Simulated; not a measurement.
# One shape, several levels: CH2FNOSn (SMILES O=C=[N][SnH2][F])

We compute a comparison of 6 runs (HF/def2-SVP, BLYP/def2-SVP, HSE06/def2-SVP, PBE/def2-SVP, SVWN5/def2-SVP, BCCD(T)/def2-SVP) of CH2FNOSn. 

The results are computed with an electronic-structure code.

143 further runs of the same task are left out: 2 that didn't finish, 141 set aside as unsound or not needed.

**1. The molecule**

CH2FNOSn: 7 atoms, total charge 0, spin state singlet. SMILES: `O=C=[N][SnH2][F]`. One bond was lengthened or shortened from a relaxed shape.

Bond lengths: O1–C2 1.165 Å, C2–N3 1.203 Å, N3–Sn4 2.002 Å, Sn4–F5 2.202 Å, Sn4–H6 1.690 Å, Sn4–H7 1.694 Å. Angles: O1–C2–N3 176.3°, C2–N3–Sn4 138.7°, N3–Sn4–F5 104.6°, N3–Sn4–H6 107.3°, N3–Sn4–H7 109.3°, F5–Sn4–H6 107.1°, F5–Sn4–H7 106.4°, H6–Sn4–H7 120.9°.

**2. A single-point energy at HF/def2-SVP (core potential) (run 1)**

Contents of input.yaml:

```yaml
crystal:
  periodic: [false, false, false]
  atoms:
    - {symbol: O, position_ang: [-0.066518, -2.941063, -0.700799]}
    - {symbol: C, position_ang: [0.033682, -1.978563, -0.052999]}
    - {symbol: N, position_ang: [0.134282, -1.029963, 0.680201]}
    - {symbol: Sn, position_ang: [0.312582, 0.959837, 0.549301]}
    - {symbol: F, position_ang: [-0.877100, 1.510000, -1.220100]}
    - {symbol: H, position_ang: [-0.463418, 1.624337, 1.896001]}
    - {symbol: H, position_ang: [1.918982, 1.356737, 0.187601]}
basis:
  gaussian:
    orbitals: def2-SVP
hamiltonian:
  xc: hf
accuracy: high
output: {orbitals: {seedname: orbitals}}
```

Started as:

```console
$ dft run input.yaml --threads 1 --pin off --max-ram 3480MiB --events-out events.jsonl --progress --plain --runs-dir runs
```

The log of the run:

```text
Warning: RAYON_NUM_THREADS=1 ignored (pool sized by the plan → 1); use --threads N
Functional definition: HF
  name "HF"
  exchange = exact_x
  correlation = 0
2092 factors; integrals over basis functions are off by at most 3.3e-9 eV
mean field evaluation 1: about -13082.0558 eV, gradient 4.7e1 eV
mean field evaluation 2: about -13082.1928 eV, gradient 4.7e1 eV
mean field evaluation 4: about -13086.6571 eV, gradient 3.2e0 eV
mean field evaluation 8: about -13086.7125 eV, gradient 5.0e-1 eV
mean field evaluation 16: about -13086.7134 eV, gradient 1.7e-8 eV
mean field -13086.71340451 eV, -480.9278471227 hartree, gradient 1.9e-8 eV, S^2 0.000000; 0 other end points of the search recorded, 0 dependent functions left out
reference -13086.71340451 eV, -480.9278471227 hartree; 27, 27 occupied and 65, 65 virtual orbitals, 2092 factors
Total energy: -13086.71340451 eV, -480.9278471227 hartree
```

Run time: 3.6 s. Hardware: 1 thread of Arm Neoverse V2, shared host; peak memory 0.28 GiB.

**3. The energy at BLYP/def2-SVP (core potential) (run 2)**

Changes to input.yaml since step 2:

```diff
@@ -14,3 +14,3 @@
 hamiltonian:
-  xc: hf
+  xc: {name: BLYP}
 accuracy: high
```

Started as:

```console
$ dft run input.yaml --threads 1 --pin off --max-ram 3480MiB --events-out events.jsonl --progress --plain --runs-dir runs
```

The log of the run:

```text
Warning: RAYON_NUM_THREADS=1 ignored (pool sized by the plan → 1); use --threads N
Functional definition: BLYP
  name "BLYP"
  parameter beta = 0.0042
  parameter a = 0.04918
  parameter b = 0.132
  parameter c = 0.2533
  parameter d = 0.349
  exchange = b88_x(beta = beta)
  correlation = lyp_c(a = a, b = b, c = c, d = d)
2092 factors; integrals over basis functions are off by at most 3.3e-9 eV
mean field evaluation 1: about -13136.1408 eV, gradient 7.4e1 eV
mean field evaluation 2: about -13024.7367 eV, gradient 2.4e2 eV
mean field evaluation 4: about -13145.3745 eV, gradient 2.9e1 eV
mean field evaluation 8: about -13146.7985 eV, gradient 5.9e-1 eV
mean field evaluation 16: about -13146.7900 eV, gradient 2.4e-4 eV
mean field -13146.79004645 eV, -483.1356229927 hartree, gradient 7.7e-8 eV, S^2 0.000000; 0 other end points of the search recorded, 0 dependent functions left out
reference -13146.79010009 eV, -483.1356249639 hartree; 27, 27 occupied and 65, 65 virtual orbitals, 2092 factors
Total energy: -13146.79010009 eV, -483.1356249639 hartree
```

It took 7.2 s on 1 thread of Arm Neoverse V2, shared host; peak memory 0.24 GiB.

**4. The energy at HSE06/def2-SVP (core potential) (run 3)**

Contents of in.yaml:

```yaml
crystal:
  periodic: [false, false, false]
  atoms:
    - {symbol: O, position_ang: [-0.066518, -2.941063, -0.700799]}
    - {symbol: C, position_ang: [0.033682, -1.978563, -0.052999]}
    - {symbol: "N", position_ang: [0.134282, -1.029963, 0.680201]}
    - {symbol: Sn, position_ang: [0.312582, 0.959837, 0.549301]}
    - {symbol: F, position_ang: [-0.877100, 1.510000, -1.220100]}
    - {symbol: H, position_ang: [-0.463418, 1.624337, 1.896001]}
    - {symbol: H, position_ang: [1.918982, 1.356737, 0.187601]}
basis:
  gaussian: {orbitals: def2-SVP}
hamiltonian: {xc: hse06}
accuracy: high
output: {orbitals: {seedname: orbitals}}
```

Started as:

```console
$ dft run in.yaml --threads 1 --pin off --max-ram 3480MiB --events-out events.jsonl --progress --plain --runs-dir runs
```

The log of the run:

```text
Warning: RAYON_NUM_THREADS=1 ignored (pool sized by the plan → 1); use --threads N
Functional definition: HSE06
  name "HSE06"
  parameter a = 0.25
  parameter omega = 0.11/bohr
  exchange = pbe_x - a*pbe_x_sr(omega) + a*exact_x_sr(omega)
  correlation = pbe_c
2092 factors; integrals over basis functions are off by at most 3.3e-9 eV
103 factors; integrals over basis functions are off by at most 1.8e-9 eV
mean field evaluation 1: about -13134.1206 eV, gradient 6.1e1 eV
mean field evaluation 2: about -13108.5802 eV, gradient 1.3e2 eV
mean field evaluation 4: about -13141.0101 eV, gradient 8.1e0 eV
mean field evaluation 8: about -13141.3105 eV, gradient 1.6e0 eV
mean field evaluation 16: about -13141.3158 eV, gradient 1.1e-4 eV
mean field -13141.31581166 eV, -482.9344485746 hartree, gradient 8.2e-8 eV, S^2 0.000000; 0 other end points of the search recorded, 0 dependent functions left out
reference -13141.31581526 eV, -482.9344487069 hartree; 27, 27 occupied and 65, 65 virtual orbitals, 2092 factors
Total energy: -13141.31581526 eV, -482.9344487069 hartree
```

It took 9.9 s on 1 thread of Arm Neoverse V2, shared host; peak memory 0.34 GiB.

Runs 4 to 5 aren't shown in full; the table further down has their settings and results.

**5. The energy at BCCD(T)/def2-SVP (core potential) (run 6)**

Contents of job.yaml:

```yaml
crystal:
  periodic: [false, false, false]
  atoms:
    - {symbol: O, position_ang: [-0.066518, -2.941063, -0.700799]}
    - {symbol: C, position_ang: [0.033682, -1.978563, -0.052999]}
    - {symbol: N, position_ang: [0.134282, -1.029963, 0.680201]}
    - {symbol: Sn, position_ang: [0.312582, 0.959837, 0.549301]}
    - {symbol: F, position_ang: [-0.877100, 1.510000, -1.220100]}
    - {symbol: H, position_ang: [-0.463418, 1.624337, 1.896001]}
    - {symbol: H, position_ang: [1.918982, 1.356737, 0.187601]}
basis:
  gaussian:
    orbitals: def2-SVP
correlation:
  method: bccd_t
  frozen_orbitals: {C: 1, F: 1, H: 0, "N": 1, O: 1, Sn: 4}
accuracy: high
scf:
  omitted_lower_state_checks: [cluster_reference, increment]
```

Started as:

```console
$ dft run job.yaml --threads 1 --pin off --max-ram 3480MiB --events-out events.jsonl --progress --plain --runs-dir runs
```

The log of the run:

```text
Warning: RAYON_NUM_THREADS=1 ignored (pool sized by the plan → 1); use --threads N
[... 4 set-up lines as earlier in the session ...]
these checks for a lower state are left out or cut short: cluster_reference, increment
2092 factors; integrals over basis functions are off by at most 3.3e-9 eV
mean field evaluation 1: about -13082.0558 eV, gradient 4.7e1 eV
mean field evaluation 2: about -13082.1928 eV, gradient 4.7e1 eV
mean field evaluation 4: about -13086.6571 eV, gradient 3.2e0 eV
mean field evaluation 8: about -13086.7125 eV, gradient 5.0e-1 eV
mean field evaluation 16: about -13086.7134 eV, gradient 1.7e-8 eV
mean field -13086.71340451 eV, -480.9278471227 hartree, gradient 1.9e-8 eV, S^2 0.000000; 0 other end points of the search recorded, 0 dependent functions left out
8 core orbitals not correlated: weight in the atoms' cores, before any rotation towards them, 1.000 or more for the frozen orbitals, at most 0.000 for the correlated occupied ones
reference -13086.71340451 eV, -480.9278471227 hartree; 19, 19 occupied and 65, 65 virtual orbitals, 2092 factors
second order -20.66825327 eV of doubles, -0.00000000 eV of singles
cycle   1  -20.15516843 eV  change    5.1e-1 eV  update   1.5e-1
cycle   2  -20.81878715 eV  change   -6.6e-1 eV  update   6.0e-2
cycle   3  -20.99068591 eV  change   -1.7e-1 eV  update   2.8e-2
cycle   4  -20.98418413 eV  change    6.5e-3 eV  update   8.6e-3
cycle   5  -20.97088061 eV  change    1.3e-2 eV  update   2.8e-3
cycle   6  -20.97002615 eV  change    8.5e-4 eV  update   1.0e-3
cycle   7  -20.97027016 eV  change   -2.4e-4 eV  update   3.3e-4
cycle   8  -20.97018610 eV  change    8.4e-5 eV  update   1.6e-4
cycle   9  -20.97012111 eV  change    6.5e-5 eV  update   6.0e-5
cycle  10  -20.97018386 eV  change   -6.3e-5 eV  update   2.3e-5
cycle  11  -20.97016082 eV  change    2.3e-5 eV  update   9.4e-6
cycle  12  -20.97015987 eV  change    9.5e-7 eV  update   3.4e-6
cycle  13  -20.97016368 eV  change   -3.8e-6 eV  update   1.5e-6
cycle  14  -20.97016231 eV  change    1.4e-6 eV  update   5.5e-7
cycle  15  -20.97016288 eV  change   -5.8e-7 eV  update   2.8e-7
cycle  16  -20.97016296 eV  change   -8.1e-8 eV  update   1.4e-7
cycle  17  -20.97016288 eV  change    7.8e-8 eV  update   6.8e-8
cycle  18  -20.97016295 eV  change   -6.8e-8 eV  update   4.2e-8
cycle  19  -20.97016277 eV  change    1.8e-7 eV  update   1.4e-7
cycle  20  -20.97016288 eV  change   -1.0e-7 eV  update   3.8e-8
cycle  21  -20.97016285 eV  change    3.0e-8 eV  update   1.3e-8
cycle  22  -20.97016285 eV  change    1.4e-9 eV  update   5.9e-9
cycle  23  -20.97016285 eV  change   -1.1e-9 eV  update   2.1e-9
perturbative correction -0.80233433 eV, -0.0294852428 hartree
Total energy: -13108.48590168 eV, -481.7279716360 hartree
Checks for a lower state left out: cluster_reference, increment
```

Wall time 67 s (1 thread of Arm Neoverse V2, shared host); peak memory 0.88 GiB.

**6. Overview of the runs**

| run | level | frozen core orbitals | energy (Eh) | HOMO energy (eV) | LUMO energy (eV) | HOMO–LUMO gap (eV) | wall time |
| --- | --- | --- | --- | --- | --- | --- | --- |
| 1 | HF/def2-SVP (core potential) | – | -480.927847 | -12.23 | 1.60 | 13.82 | 3.6 s |
| 2 | BLYP/def2-SVP (core potential) | – | -483.135625 | -7.05 | -2.61 | 4.43 | 7.2 s |
| 3 | HSE06/def2-SVP (core potential) | – | -482.934449 | -8.32 | -2.22 | 6.10 | 9.9 s |
| 4 | PBE/def2-SVP (core potential) | – | -482.948971 | -7.23 | -2.70 | 4.52 | 7.2 s |
| 5 | SVWN5/def2-SVP (core potential) | – | -480.939056 | -7.41 | -2.97 | 4.44 | 5.1 s |
| 6 | BCCD(T)/def2-SVP (core potential) | 8 | -481.727972 | – | – | – | 67 s |

**7. What came out**

| quantity | value |
| --- | --- |
| run 6: total energy | -481.72797 Eh |
| run 6: correlation energy (8 core orbitals frozen) | -800.1 mEh |
| run 6: (T) correction | -29.49 mEh |

In words: Over runs 1, 2, 3, 4, 5 the HOMO–LUMO gap runs from 4.43 eV (BLYP/def2-SVP) to 13.82 eV (HF/def2-SVP). Exact exchange widens orbital gaps. Totals of different functionals can't be ranked against each other. All runs together took 1.7 min, the longest 67 s.
